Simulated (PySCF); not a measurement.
# CCSD(T)/cc-pVDZ run of CH2BrF (SMILES FCBr)

What is the vertical ionisation energy of CH2BrF at CCSD(T)/cc-pVDZ? 

Program for the calculation: PySCF 2.14.0.

2 further runs of the same task are left out: 2 set aside as unsound or not needed. Runs told in other sessions of the task aren't counted.

## 1. Starting point

The species is CH2BrF (5 atoms), meant as a singlet with charge 0. SMILES: `FCBr`. Geometry: relaxed at PBE0-D4/def2-TZVP.

Bond lengths: F1–C2 1.352 Å, C2–Br3 1.935 Å, C2–H4 1.088 Å, C2–H5 1.088 Å. Angles: F1–C2–Br3 110.7°, F1–C2–H4 109.8°, F1–C2–H5 109.8°, Br3–C2–H4 106.9°, Br3–C2–H5 106.9°, H4–C2–H5 112.8°.

## 2. The energy at CCSD(T)/cc-pVDZ

input.py reads:

```python
from pyscf import gto, scf, cc

mol = gto.M(
    atom=[
    ('F', (0.686900, 1.170700, 0.163000)),
    ('C', (0.150000, -0.066700, 0.076600)),
    ('Br', (-1.544900, -0.012500, -0.855200)),
    ('H', (0.807700, -0.713600, -0.500400)),
    ('H', (-0.049700, -0.451500, 1.074600)),
],
    verbose=3,
    charge=0,
    basis='cc-pvdz',
    max_memory=1860,
)

calc0 = scf.RHF(mol)
calc0.conv_tol = 1e-10
calc0.kernel()
if not calc0.converged:
    calc0 = calc0.newton().run(calc0.mo_coeff, calc0.mo_occ)

mycc = cc.CCSD(calc0, frozen=11)
mycc.kernel()
e_t = mycc.ccsd_t()
e_tot = mycc.e_tot + e_t
print('E = %.10f Eh' % e_tot)
```

Run with:

```console
$ OMP_NUM_THREADS=1 python input.py
```

Output:

```text
<dir> SyntaxWarning: invalid escape sequence '\W'
  S = {(paw_set(r)[0], bool(re.search(r"spin_orbit\W+true|paw_fr", str((r.get("files") or {}).get("input") or "")) or re.search("(?i)spin.orbit\W+(value\W+)?(true|yes)|value\W+spin-orbit", json.dumps(r.get("inputs"), default=str)))) for r in records}
converged SCF energy = -2710.84725288617
E(CCSD) = -2711.326959440395  E_corr = -0.4797065542236043
CCSD(T) correction = -0.0106127268782302
E = -2711.3375721673 Eh
```

It took 11 s on 1 thread of Arm Neoverse V1, shared host; peak memory 0.21 GiB.

## 3. The doublet cation at the same level

calc.py reads:

```python
from pyscf import gto, scf, cc

mol = gto.M(
    atom='''
F    0.686900   1.170700   0.163000
C    0.150000  -0.066700   0.076600
Br  -1.544900  -0.012500  -0.855200
H    0.807700  -0.713600  -0.500400
H   -0.049700  -0.451500   1.074600
''',
    charge=1,
    basis='cc-pvdz',
    spin=1,
    max_memory=1860,
    verbose=3,
)

myscf = scf.UHF(mol)
myscf.conv_tol = 1e-10
myscf.kernel()
if not myscf.converged:
    myscf = myscf.newton().run(myscf.mo_coeff, myscf.mo_occ)

mycc = cc.CCSD(myscf, frozen=11)
mycc.kernel()
e_t = mycc.ccsd_t()
e_tot = mycc.e_tot + e_t
print('E(%s) = %.9f' % ('CCSD(T)', e_tot))
```

Run with:

```console
$ OMP_NUM_THREADS=1 python calc.py
```

Output:

```text
<dir> SyntaxWarning: invalid escape sequence '\W'
  S = {(paw_set(r)[0], bool(re.search(r"spin_orbit\W+true|paw_fr", str((r.get("files") or {}).get("input") or "")) or re.search("(?i)spin.orbit\W+(value\W+)?(true|yes)|value\W+spin-orbit", json.dumps(r.get("inputs"), default=str)))) for r in records}

converged SCF energy = -2710.47585361321  <S^2> = 0.75848583  2S+1 = 2.0084679
E(UCCSD) = -2710.934302168036  E_corr = -0.4584485548245898
UCCSD(T) correction = -0.0110313834201543
E(CCSD(T)) = -2710.945333551
```

Wall time 56 s (1 thread of Arm Neoverse V1, shared host); peak memory 0.43 GiB.

## 4. Results

Level: CCSD(T)/cc-pVDZ, 11 core orbitals frozen.

```
                                                                  quantity           value
                                              singlet CH2BrF: total energy  -2711.33757 Eh
                      singlet CH2BrF: dipole moment (Hartree–Fock density)          2.08 D
                       singlet CH2BrF: HOMO energy (Hartree–Fock orbitals)       -11.27 eV
                       singlet CH2BrF: LUMO energy (Hartree–Fock orbitals)         3.89 eV
                     singlet CH2BrF: HOMO–LUMO gap (Hartree–Fock orbitals)        15.16 eV
              singlet CH2BrF: correlation energy (11 core orbitals frozen)      -490.3 mEh
                                            singlet CH2BrF: (T) correction      -10.61 mEh
                                             singlet CH2BrF: T1 diagnostic           0.008
                                              doublet cation: total energy  -2710.94533 Eh
doublet cation: HOMO energy (Hartree–Fock orbitals) (highest over α and β)       -19.81 eV
 doublet cation: LUMO energy (Hartree–Fock orbitals) (lowest over α and β)        -8.99 eV
              doublet cation: correlation energy (11 core orbitals frozen)      -469.5 mEh
                                            doublet cation: (T) correction      -11.03 mEh
                         doublet cation: ⟨S²⟩ of the reference determinant           0.758
                                             doublet cation: T1 diagnostic           0.015
                        vertical ionisation energy (to the doublet cation)       10.673 eV
```

Removing an electron at fixed nuclei costs 10.67 eV (246 kcal/mol). The triples (singlet CH2BrF) make up 2.2 % of the correlation energy. Mulliken charges (doublet cation) of the mean-field density run from -0.22 on F1 to +0.64 on Br3. The triples (doublet cation) make up 2.3 % of the correlation energy.
